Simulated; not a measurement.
# RbP2Ir: a trial structure relaxed

Where does RbP2Ir go from the start given, LiVS2 type (P-3m1, No. 164)?

Computed with an electronic-structure code (DFT PBE, scalar-relativistic, plane waves, PAW, unless a step's input says otherwise).

### 1 The structure to begin with

It takes space group P-3m1 (No. 164, trigonal). Conventional cell: a = 3.657 Å, b = 3.657 Å, c = 6.640 Å, α = 90.00°, β = 90.00°, γ = 120.00°. Around Rb (site symmetry -3m) lie 6 P at 2.63 Å. Around P (site symmetry 3m) lie 3 Rb at 2.63 Å and 3 Ir at 2.75 Å. Ir (site symmetry -3m) is surrounded by 6 P at 2.75 Å.

As a file:

```
CELL_PARAMETERS angstrom
3.65679 0.00000 0.00000
-1.82840 3.16688 0.00000
0.00000 0.00000 6.64017
ATOMIC_POSITIONS crystal
Rb 0.00000 0.00000 0.00000
P 0.33333 0.66667 0.23500
P 0.66667 0.33333 0.76500
Ir 0.00000 0.00000 0.50000
```

### 2 Quick check of gap, pressure and forces

File input.yaml:

```yaml
crystal:
  lattice:
    - [3.6567944746, 0.0, 0.0]
    - [-1.8283972374, 3.1668769115, 0.0]
    - [0.0, 0.0, 6.6401673584]
  atoms:
    - { symbol: Rb, position: [0.0, 0.0, 0.0] }
    - { symbol: P, position: [0.3333333333, 0.6666666667, 0.235] }
    - { symbol: P, position: [0.6666666667, 0.3333333333, 0.765] }
    - { symbol: Ir, position: [0.0, 0.0, 0.5] }
basis:
  ecutwfc: 420
kpoints:
  mp_grid: { grid: [6, 6, 4] }
hamiltonian:
  xc: pbe
scf:
  occupations: { method: gaussian, width: 0.1 }
  lower_state_search: "off"
output:
  forces: true
  stress: true
  eigenvalues: true
```

On the command line:

```bash
dft run input.yaml --threads 1 --pin off --max-ram 2560MiB --backend cpu --events-out ev --progress --plain --runs-dir out
```

Log, cut to the lines that bear on the results:

```text
[...]
SCF converged after 8 iterations
Free energy (F): -16708.307312 eV
[...]
E sigma→0 (E₀):  -16708.291046 eV
Entropy (-TS):   -0.032532 eV (-8.133 meV/atom)
Fermi energy:    10.996879 eV
[...]
--- Forces (eV/Å), atoms counted from 1 ---
  atom   1  Rb     0.00000000    -0.00000000     0.00000000
  atom   2  P      0.00000000    -0.00000000     7.65071098
  atom   3  P     -0.00000000     0.00000000    -7.65071098
  atom   4  Ir     0.00000000    -0.00000000     0.00000000
[...]
--- Stress (GPa, compression-positive) ---
       10.926955      -0.000000       0.000000
       -0.000000      10.926955      -0.000000
        0.000000      -0.000000       6.445076
  P = ⅓ Tr σ = 9.4330 GPa (94.330 kbar)
--- Band table (eV; the first three rows and the last of 24) ---
  k-point 0: bands = ["-80.5771", "-37.5025", "-37.3689", "-37.3689", "-15.6786", "-1.9885", "0.1344", "0.4823", "0.4823", "3.8463", "6.2774", "8.1982", "8.1982", "8.9460", "9.5602", "9.5602", "11.0716", "11.6822", "11.6822", "11.9690", "11.9690", "15.3265"]
[...]
```

Wall time 3.1 s (1 thread of Arm Neoverse V1, shared host); peak memory 0.34 GiB.

From the probe: pressure 9.4 GPa, largest force 7.65 eV/Å, gap on this mesh none (metal). With stress or forces this large, a rough relaxation on a coarse mesh goes ahead of the careful one.

### 3 Rough relaxation on the coarse mesh

input.yaml, as its differences from that of step 2:

```diff
@@ -23 +23,6 @@
   eigenvalues: true
+relax:
+  adjacent_minimum: "off"
+  f_tol: 0.04
+  max_steps: 70
+  cell: { stress_tol: 0.4 }
```

On the command line:

```bash
dft run input.yaml --threads 1 --pin off --max-ram 2560MiB --backend cpu --events-out ev --progress --plain --runs-dir out
```

Log:

```text
Warning: RAYON_NUM_THREADS=1 ignored (pool sized by the plan → 1); use --threads N
Engine: dft, aarch64-unknown-linux-gnu
Pseudopotentials: kind: paw
Pseudopotential: Rb, paw, valence charge 9, recommended cutoff 420 eV (normal), Rb.paw
Pseudopotential: P, paw, valence charge 5, recommended cutoff 420 eV (normal), P.paw
Pseudopotential: Ir, paw, valence charge 17, recommended cutoff 420 eV (normal), Ir.paw
Functional definition: PBE
  parameter kappa = 0.804
  parameter beta = 0.06672455060314922
  exchange = pbe_x(kappa = kappa, mu = beta*pi^2/3)
  correlation = pbe_c(beta = beta)
Crystal: 4 atoms, lattice volume = 76.897 Å³
Basis set: ecut = 420 eV, 1511 PW (Γ), exchange–correlation on 50×50×90 points (8 copies of the dense FFT grid, shifted against one another)
Bands: 22, of which v1, the nominal top of the filled ones, is band 18 counted from 1 (17 counted from 0)
Symmetry: 12 space group operations
Space group: P-3m1 (ITA 164), of the structure as read, at distance tolerance 4.3e-5 Å
k-points: 24 of 144
Non-local potential: Rb, projectors of the file, l = 0: 3, l = 1: 2, l = 2: 2
Non-local potential: P, projectors of the file, l = 0: 2, l = 1: 2, l = 2: 2
Non-local potential: Ir, projectors of the file, l = 0: 3, l = 1: 2, l = 2: 2, l = 3: 1
PAW form: soft (Blöchl's): semilocal exchange-correlation on the pseudo side does not see the compensation charge
PAW one-centre angular grid: Rb, 110 points (default); XC on 64 Gauss nodes
PAW one-centre angular grid: P, 110 points (default); XC on 64 Gauss nodes
PAW one-centre angular grid: Ir, 590 points (default); XC on 64 Gauss nodes
Initial density: superposition of atomic densities (neutral atoms: chi_scale 0, normalization atom), corrected by the library's trained network
Initial wavefunctions: pseudopotential atomic-orbital guess
Functional: x = pbe(κ = 0.804, μ = 0.2195149727645171), c = pbe(β = 0.06672455060314922)
SCF iter   1: F=—  HF=-16708.313944 eV  |F-HF|=—  |Δ(HF+E_count)|=         —  Δρ=5.48e-3  dr2=7.85e-2  ethr=1.77e-3  ⟨swp⟩=6.8  Hψ=2768  notcnv=0
preconditioner: auto → Kerker (q_TF=auto, 2.404 Å⁻¹)  [metal: Δε(μ)=0.002 eV  Ē_g=7.213 eV  σ=0.100 eV  W_gap=0.01  n_scr=22 (ndim 8)  ℏωp=21.6 eV  f_vac=0.000  D(μ)=6.80/eV (n_scr^D=86)]
SCF iter   2: F=—  HF=-16708.310095 eV  |F-HF|=—  |Δ(HF+E_count)|=   3.85e-3  Δρ=3.15e-3  dr2=3.14e-2  ethr=2.18e-4  ⟨swp⟩=1.6  Hψ=762  notcnv=0
SCF iter   3: F=—  HF=-16708.307366 eV  |F-HF|=—  |Δ(HF+E_count)|=   2.73e-3  Δρ=7.98e-4  dr2=6.99e-4  ethr=8.71e-5  ⟨swp⟩=1.9  Hψ=606  notcnv=0
SCF iter   4: F=—  HF=-16708.307329 eV  |F-HF|=—  |Δ(HF+E_count)|=   3.70e-5  Δρ=2.32e-4  dr2=2.40e-4  ethr=1.94e-6  ⟨swp⟩=2.1  Hψ=698  notcnv=0
SCF iter   5: F=—  HF=-16708.307311 eV  |F-HF|=—  |Δ(HF+E_count)|=   1.79e-5  Δρ=7.35e-5  dr2=2.56e-5  ethr=6.66e-7  ⟨swp⟩=1.3  Hψ=542  notcnv=0
SCF iter   6: F=—  HF=-16708.307312 eV  |F-HF|=—  |Δ(HF+E_count)|=   1.07e-6  Δρ=2.52e-5  dr2=2.52e-6  ethr=7.10e-8  ⟨swp⟩=2.1  Hψ=701  notcnv=0
SCF iter   7: F=—  HF=-16708.307312 eV  |F-HF|=—  |Δ(HF+E_count)|=   1.65e-7  Δρ=7.19e-6  dr2=2.52e-7  ethr=7.00e-9  ⟨swp⟩=1.7  Hψ=602  notcnv=0
SCF iter   8: F=-16708.307312 eV  HF=-16708.307312 eV  |F-HF|=7.07e-9  |Δ(HF+E_count)|=   1.87e-8  Δρ=1.81e-6  dr2=9.14e-9  ethr=2.78e-10  ⟨swp⟩=6.9  Hψ=2486  notcnv=0
SCF 1 converged in 8 iterations: F = -16708.307312 eV  dr2 = 9.14e-9
relax step   1: F+E_penalty+E_count = -16708.30731181 eV  Δ(F+E_penalty+E_count) = +0.000e0 eV  max|allowed force component| = 7.651e0 eV/Å  Δτ_max = 0.0000 Å  P = +9.433 GPa  Ω = 76.897 Å³  (8 SCF iters, dr2 threshold 1.00e-7 eV, accepted)
Crystal: 4 atoms, lattice volume = 78.192 Å³
Basis set: ecut = 420 eV, 1535 PW (Γ), exchange–correlation on 50×50×90 points (8 copies of the dense FFT grid, shifted against one another)
Initial density: handed on by an earlier stage of this run
Initial wavefunctions: those handed on with the density
iter 1 solved again at ethr=1.69e-4 eV; its pass at ethr=3.10e-3 eV (dr2=6.09e-2 eV) is discarded
SCF iter   1: F=—  HF=-16711.144617 eV  |F-HF|=—  |Δ(HF+E_count)|=         —  Δρ=9.18e-3  dr2=6.51e-2  ethr=1.69e-4  ⟨swp⟩=1.9  Hψ=3212  notcnv=0
preconditioner: auto → Kerker (q_TF=auto, 2.397 Å⁻¹)  [metal: Δε(μ)=0.034 eV  Ē_g=7.595 eV  σ=0.100 eV  W_gap=0.19  n_scr=22 (ndim 8)  ℏωp=21.4 eV  f_vac=0.000  D(μ)=4.60/eV (n_scr^D=36)]
SCF iter   2: F=—  HF=-16711.139620 eV  |F-HF|=—  |Δ(HF+E_count)|=   5.00e-3  Δρ=5.64e-3  dr2=3.37e-2  ethr=1.69e-4  ⟨swp⟩=1.0  Hψ=528  notcnv=0
SCF iter   3: F=—  HF=-16711.134238 eV  |F-HF|=—  |Δ(HF+E_count)|=   5.38e-3  Δρ=7.92e-4  dr2=2.12e-3  ethr=9.37e-5  ⟨swp⟩=2.1  Hψ=723  notcnv=0
SCF iter   4: F=—  HF=-16711.134061 eV  |F-HF|=—  |Δ(HF+E_count)|=   1.77e-4  Δρ=2.65e-4  dr2=1.44e-4  ethr=5.89e-6  ⟨swp⟩=2.0  Hψ=660  notcnv=0
SCF iter   5: F=—  HF=-16711.134080 eV  |F-HF|=—  |Δ(HF+E_count)|=   1.91e-5  Δρ=7.31e-5  dr2=7.08e-6  ethr=4.01e-7  ⟨swp⟩=2.0  Hψ=737  notcnv=0
SCF iter   6: F=-16711.134083 eV  HF=-16711.134083 eV  |F-HF|=1.92e-7  |Δ(HF+E_count)|=   3.16e-6  Δρ=1.81e-5  dr2=3.71e-7  ethr=1.11e-9  ⟨swp⟩=7.2  Hψ=3031  notcnv=0
SCF 2 converged in 6 iterations: F = -16711.134083 eV  dr2 = 3.71e-7
relax step   2: F+E_penalty+E_count = -16711.13408326 eV  Δ(F+E_penalty+E_count) = -2.827e0 eV  max|allowed force component| = 6.119e0 eV/Å  Δτ_max = 0.1978 Å  P = +4.889 GPa  Ω = 78.192 Å³  energy of the carried Pulay correction = -1.781e-4 eV  (6 SCF iters, dr2 threshold 4.00e-7 eV, accepted)
Crystal: 4 atoms, lattice volume = 78.544 Å³
Basis set: ecut = 420 eV, 1523 PW (Γ), exchange–correlation on 50×50×90 points (8 copies of the dense FFT grid, shifted against one another)
iter 1 solved again at ethr=1.33e-4 eV; its pass at ethr=3.10e-3 eV (dr2=4.78e-2 eV) is discarded
SCF iter   1: F=—  HF=-16713.187788 eV  |F-HF|=—  |Δ(HF+E_count)|=         —  Δρ=9.64e-3  dr2=4.45e-2  ethr=1.33e-4  ⟨swp⟩=1.9  Hψ=3209  notcnv=0
preconditioner: auto → Kerker (q_TF=auto, 2.396 Å⁻¹)  [metal: Δε(μ)=0.025 eV  Ē_g=8.052 eV  σ=0.100 eV  W_gap=0.14  n_scr=22 (ndim 8)  ℏωp=21.4 eV  f_vac=0.004  D(μ)=3.91/eV (n_scr^D=36)]
SCF iter   2: F=—  HF=-16713.183670 eV  |F-HF|=—  |Δ(HF+E_count)|=   4.12e-3  Δρ=5.69e-3  dr2=1.67e-2  ethr=1.24e-4  ⟨swp⟩=1.1  Hψ=531  notcnv=0
SCF iter   3: F=—  HF=-16713.181421 eV  |F-HF|=—  |Δ(HF+E_count)|=   2.25e-3  Δρ=6.47e-4  dr2=8.83e-4  ethr=4.65e-5  ⟨swp⟩=2.3  Hψ=747  notcnv=0
SCF iter   4: F=—  HF=-16713.181412 eV  |F-HF|=—  |Δ(HF+E_count)|=   9.52e-6  Δρ=1.60e-4  dr2=5.49e-5  ethr=2.45e-6  ⟨swp⟩=2.2  Hψ=691  notcnv=0
SCF iter   5: F=—  HF=-16713.181416 eV  |F-HF|=—  |Δ(HF+E_count)|=   4.41e-6  Δρ=5.28e-5  dr2=6.61e-6  ethr=1.52e-7  ⟨swp⟩=2.2  Hψ=729  notcnv=0
SCF iter   6: F=—  HF=-16713.181417 eV  |F-HF|=—  |Δ(HF+E_count)|=   9.60e-7  Δρ=1.77e-5  dr2=5.07e-7  ethr=1.84e-8  ⟨swp⟩=2.0  Hψ=842  notcnv=0
SCF iter   7: F=-16713.181417 eV  HF=-16713.181417 eV  |F-HF|=2.07e-8  |Δ(HF+E_count)|=   3.28e-7  Δρ=5.32e-6  dr2=6.53e-8  ethr=1.11e-9  ⟨swp⟩=7.8  Hψ=2483  notcnv=0
SCF 3 converged in 7 iterations: F = -16713.181417 eV  dr2 = 6.53e-8
relax step   3: F+E_penalty+E_count = -16713.18141719 eV  Δ(F+E_penalty+E_count) = -2.047e0 eV  max|allowed force component| = 3.913e0 eV/Å  Δτ_max = 0.1949 Å  P = +4.240 GPa  Ω = 78.544 Å³  energy of the carried Pulay correction = -2.259e-4 eV  (7 SCF iters, dr2 threshold 4.00e-7 eV, accepted)
[... from here on, the SCF cycles and remarks between the steps are left out ...]
relax step   4: F+E_penalty+E_count = -16714.44625989 eV  Δ(F+E_penalty+E_count) = -1.265e0 eV  max|allowed force component| = 1.672e0 eV/Å  Δτ_max = 0.1949 Å  P = +5.621 GPa  Ω = 80.063 Å³  energy of the carried Pulay correction = -4.303e-4 eV  (7 SCF iters, dr2 threshold 4.00e-7 eV, accepted)
relax step   5: F+E_penalty+E_count = -16714.98540107 eV  Δ(F+E_penalty+E_count) = -5.391e-1 eV  max|allowed force component| = 6.740e-1 eV/Å  Δτ_max = 0.1580 Å  P = +1.390 GPa  Ω = 87.328 Å³  energy of the carried Pulay correction = -1.355e-3 eV  (7 SCF iters, dr2 threshold 4.00e-7 eV, accepted)
relax step   6: F+E_penalty+E_count = -16715.13061864 eV  Δ(F+E_penalty+E_count) = -1.452e-1 eV  max|allowed force component| = 2.375e-1 eV/Å  Δτ_max = 0.1079 Å  P = +0.672 GPa  Ω = 91.450 Å³  energy of the carried Pulay correction = -1.845e-3 eV  (8 SCF iters, dr2 threshold 4.00e-7 eV, accepted)
relax step   7: F+E_penalty+E_count = -16715.19295697 eV  Δ(F+E_penalty+E_count) = -6.234e-2 eV  max|allowed force component| = 2.649e-1 eV/Å  Δτ_max = 0.0893 Å  P = -1.479 GPa  Ω = 96.145 Å³  energy of the carried Pulay correction = -2.374e-3 eV  (7 SCF iters, dr2 threshold 4.00e-7 eV, accepted)
relax step   8: F+E_penalty+E_count = -16715.21457087 eV  Δ(F+E_penalty+E_count) = -2.161e-2 eV  max|allowed force component| = 2.128e-1 eV/Å  Δτ_max = 0.1112 Å  P = -0.720 GPa  Ω = 97.711 Å³  energy of the carried Pulay correction = -2.544e-3 eV  (7 SCF iters, dr2 threshold 4.00e-7 eV, accepted)
relax step   9: F+E_penalty+E_count = -16715.23644274 eV  Δ(F+E_penalty+E_count) = -2.187e-2 eV  max|allowed force component| = 2.102e-2 eV/Å  Δτ_max = 0.0366 Å  P = -0.365 GPa  Ω = 95.684 Å³  energy of the carried Pulay correction = -2.323e-3 eV  (6 SCF iters, dr2 threshold 4.00e-7 eV, accepted)
relax step  10: F+E_penalty+E_count = -16715.23930893 eV  Δ(F+E_penalty+E_count) = -2.866e-3 eV  max|allowed force component| = 1.814e-3 eV/Å  Δτ_max = 0.0051 Å  P = -0.094 GPa  Ω = 94.951 Å³  energy of the carried Pulay correction = -2.242e-3 eV  (5 SCF iters, dr2 threshold 4.00e-7 eV, accepted)
Basis set: ecut = 420 eV, 1883 PW (Γ), exchange–correlation on 54×54×96 points (8 copies of the dense FFT grid, shifted against one another)
Initial wavefunctions: pseudopotential atomic-orbital guess (no wavefunctions were taken with the density)
iter 1 solved again at ethr=1.34e-7 eV; its pass at ethr=3.10e-3 eV (dr2=4.82e-5 eV) is discarded
SCF iter   1: F=—  HF=-16715.246966 eV  |F-HF|=—  |Δ(HF+E_count)|=         —  Δρ=5.71e-4  dr2=1.75e-5  ethr=1.34e-7  ⟨swp⟩=5.2  Hψ=4685  notcnv=0
preconditioner: auto → LDOS  [metal: Δε(μ)=0.096 eV  Ē_g=8.692 eV  σ=0.100 eV  W_gap=0.45  n_scr=22 (ndim 8)  ℏωp=19.4 eV  f_vac=0.055  D(μ)=1.33/eV (n_scr^D=2)  β→1.0]
SCF iter   2: F=—  HF=-16715.249089 eV  |F-HF|=—  |Δ(HF+E_count)|=   2.12e-3  Δρ=5.20e-5  dr2=4.31e-6  ethr=4.86e-8  ⟨swp⟩=2.0  Hψ=855  notcnv=0
SCF iter   3: F=—  HF=-16715.249092 eV  |F-HF|=—  |Δ(HF+E_count)|=   2.62e-6  Δρ=3.58e-5  dr2=1.73e-6  ethr=1.20e-8  ⟨swp⟩=2.0  Hψ=904  notcnv=0
SCF iter   4: F=—  HF=-16715.249088 eV  |F-HF|=—  |Δ(HF+E_count)|=   4.18e-6  Δρ=9.55e-6  dr2=1.14e-7  ethr=4.81e-9  ⟨swp⟩=2.2  Hψ=657  notcnv=0
SCF iter   5: F=—  HF=-16715.249088 eV  |F-HF|=—  |Δ(HF+E_count)|=   1.86e-8  Δρ=2.56e-6  dr2=9.10e-9  ethr=3.17e-10  ⟨swp⟩=2.1  Hψ=734  notcnv=0
SCF iter   6: F=-16715.249088 eV  HF=-16715.249088 eV  |F-HF|=2.91e-10  |Δ(HF+E_count)|=  6.66e-10  Δρ=5.22e-7  dr2=4.73e-10  ethr=7.11e-12  ⟨swp⟩=7.2  Hψ=2542  notcnv=0
SCF 11 converged in 6 iterations: F = -16715.249088 eV  dr2 = 4.73e-10
relax step  11: F+E_penalty+E_count = -16715.24908784 eV  Δ(F+E_penalty+E_count) = -9.779e-3 eV  max|allowed force component| = 3.422e-3 eV/Å  Δτ_max = 0.0000 Å  P = +0.101 GPa  Ω = 94.951 Å³  stress off target by 2.28e-1 GPa  SCF on the basis re-selected at this cell (its energy is not comparable with the rows above)  (6 SCF iters)
basis re-selected at this cell: Δ(F+E_penalty+E_count) = -9.779e-3 eV, ΔP = +0.195 GPa vs the last step (what re-selecting the basis moved, of the pressure what is left beyond the Pulay correction that the steps carried, after the strain that the cell walked since its last selection, with what the two solves' SCF thresholds leave and, on support functions, any second-order correction that the steps lacked; it is no measure of the basis error at this ecutwfc). The dense FFT grid was sized anew with the basis: this SCF ran on 27×27×48 points, the steps before it on 25×25×45, so part of this shift can come from that change (see relax.cell in the input reference). This SCF's stress stands 2.28e-1 GPa from its target on what of the cell is left free (relax.cell.stress_tol is 4.00e-1 GPa) and its largest allowed force component is 3.42e-3 eV/Å (relax.f_tol is 4.00e-2 eV/Å): within both
SCF converged after 6 iterations
Free energy (F): -16715.249088 eV
Harris-Foulkes:  -16715.249088 eV  (|F-HF|=2.91e-10)
Internal energy: -16715.242437 eV  (E = F + TS)
E sigma→0 (E₀):  -16715.245762 eV
Entropy (-TS):   -0.006651 eV (-1.663 meV/atom)
Fermi energy:    8.974814 eV
--- Per-component energies (eV) ---
  E_band       = -368.630391
  E_kinetic    = 958.080463
  E_local      = -3568.649294  (includes V_loc(G=0)·N_el)
  E_nonlocal   = 312.458717
  E_hartree    = 1386.698752
  E_xc         = -522.437895
  E_vxc        = -559.793192  (∫ρ·V_xc dr)
  E_paw        = -12980.076660  (= ΣΔE_a)
  E_vpaw       = -284.123963  (= ΣTr[D̂ρ^β])
  E_aug_tail   = 0.000075  (compensation charges beyond the density's cutoff)
  E_ewald      = -2301.316595
  E_smearing   = -0.006651  (= −TS)
  E_closure    = -0.000000  (closes the sum)
  Σ components = -16715.249088   (vs F -16715.249088, Δ=0.00e0)
--- Forces (eV/Å), atoms counted from 1 ---
  atom   1  Rb    -0.00000000    -0.00000000     0.00000000
  atom   2  P     -0.00000000     0.00000000     0.00342186
  atom   3  P      0.00000000    -0.00000000    -0.00342186
  atom   4  Ir    -0.00000000    -0.00000000     0.00000000
  max |Σ_I F_I| component: 2.31e-18 eV/Å
--- Stress (GPa, compression-positive) ---
        0.227647      -0.000000      -0.000000
       -0.000000       0.227647       0.000000
       -0.000000       0.000000      -0.153574
  P = ⅓ Tr σ = 0.1006 GPa (1.006 kbar)
--- Band table (eV; the first three rows and the last of 24) ---
  k-point 0: bands = ["-82.7703", "-39.8223", "-39.8223", "-39.4339", "-18.7404", "-4.2563", "-2.9125", "-2.6391", "-2.6391", "0.9202", "3.0324", "3.0324", "4.9225", "6.7445", "6.7445", "8.3890", "8.7059", "9.2657", "9.2657", "11.4509", "12.8937", "12.8937"]
  k-point 1: bands = ["-82.7703", "-39.8223", "-39.8223", "-39.4339", "-18.7403", "-4.3223", "-2.7820", "-2.6394", "-2.6394", "0.7465", "3.0346", "3.0346", "5.2180", "6.7556", "6.7556", "8.0331", "9.0578", "9.2227", "9.2227", "11.0380", "13.0246", "13.0246"]
  k-point 2: bands = ["-82.7703", "-39.8223", "-39.8223", "-39.4339", "-18.7401", "-4.3802", "-2.6540", "-2.6398", "-2.6398", "0.5777", "3.0367", "3.0367", "5.5496", "6.7669", "6.7669", "7.7268", "9.1806", "9.1806", "9.4155", "10.5624", "13.1967", "13.1967"]
  k-point 23: bands = ["-82.7703", "-39.8288", "-39.8288", "-39.4329", "-18.6708", "-3.1281", "-3.1281", "-2.6889", "-1.4792", "-1.4792", "2.6877", "4.2617", "4.2617", "6.1914", "6.1914", "7.1996", "8.1493", "8.6608", "8.6608", "11.6965", "11.6965", "13.5450"]
--- Relaxed structure (10 steps of the walk, 10 accepted, 1 SCFs on fresh bases) ---
  F+E_penalty+E_count = -16715.24908784 eV   max|allowed force component| = 3.422e-3 eV/Å   (the final SCF, on the basis selected at the relaxed cell)
  cell:  # Å, volume = 94.9506 Å³
    - [3.9688268174228396, 6.266161471282475e-11, 4.6964738246751597e-17]
    - [-1.9844134087656864, 3.437104847077793, -3.1309825497644124e-17]
    - [8.528062598680986e-17, -1.6412264121586215e-17, 6.960536580904876]
  atoms:
    - { symbol: Rb, position: [-2.258444478916304e-34, -9.755707927383798e-35, 5.224939018388846e-19] }
    - { symbol: P, position: [0.3333333333333333, 0.6666666666666666, 0.38745830040807977] }
    - { symbol: P, position: [0.6666666666666669, 0.3333333333333332, 0.6125416995919206] }
    - { symbol: Ir, position: [0.0, -3.851859888774472e-34, 0.5000000000000001] }
```

Run time: 34 s. Hardware: 1 thread of Arm Neoverse V1, shared host; peak memory 0.38 GiB.

Relaxation path:

```csv
step,E - E(step 1) (eV/cell),largest force component (eV/Å),pressure (GPa),volume (Å³)
1,0.0000,7.6507,9.43,76.90
2,-2.8268,6.1193,4.89,78.19
3,-4.8741,3.9129,4.24,78.54
4,-6.1389,1.6719,5.62,80.06
5,-6.6781,0.6740,1.39,87.33
6,-6.8233,0.2375,0.67,91.45
7,-6.8856,0.2649,-1.48,96.14
8,-6.9073,0.2128,-0.72,97.71
9,-6.9291,0.0210,-0.37,95.68
10,-6.9320,0.0018,-0.09,94.95
11,-6.9418,0.0034,0.10,94.95
```

Step 1 is the start. Step 11 repeats the geometry before it on a plane-wave basis chosen anew for that cell, so its energy need not be comparable with the rows above.

|  | before | after | change |
| --- | --- | --- | --- |
| a (Å) | 3.657 | 3.969 | +8.5 % |
| b (Å) | 3.657 | 3.969 | +8.5 % |
| c (Å) | 6.640 | 6.961 | +4.8 % |
| volume (Å³/atom) | 19.22 | 23.74 | +23.5 % |
| shortest distance (Å) | 2.625 | 2.422 | -7.8 % |
| space group (0.01 Å) | P-3m1 | P-3m1 | same |

Forces and stress were held to the start's 12 operations: a distortion of lower symmetry was not tested.

(Continued in part 2 of 2.)
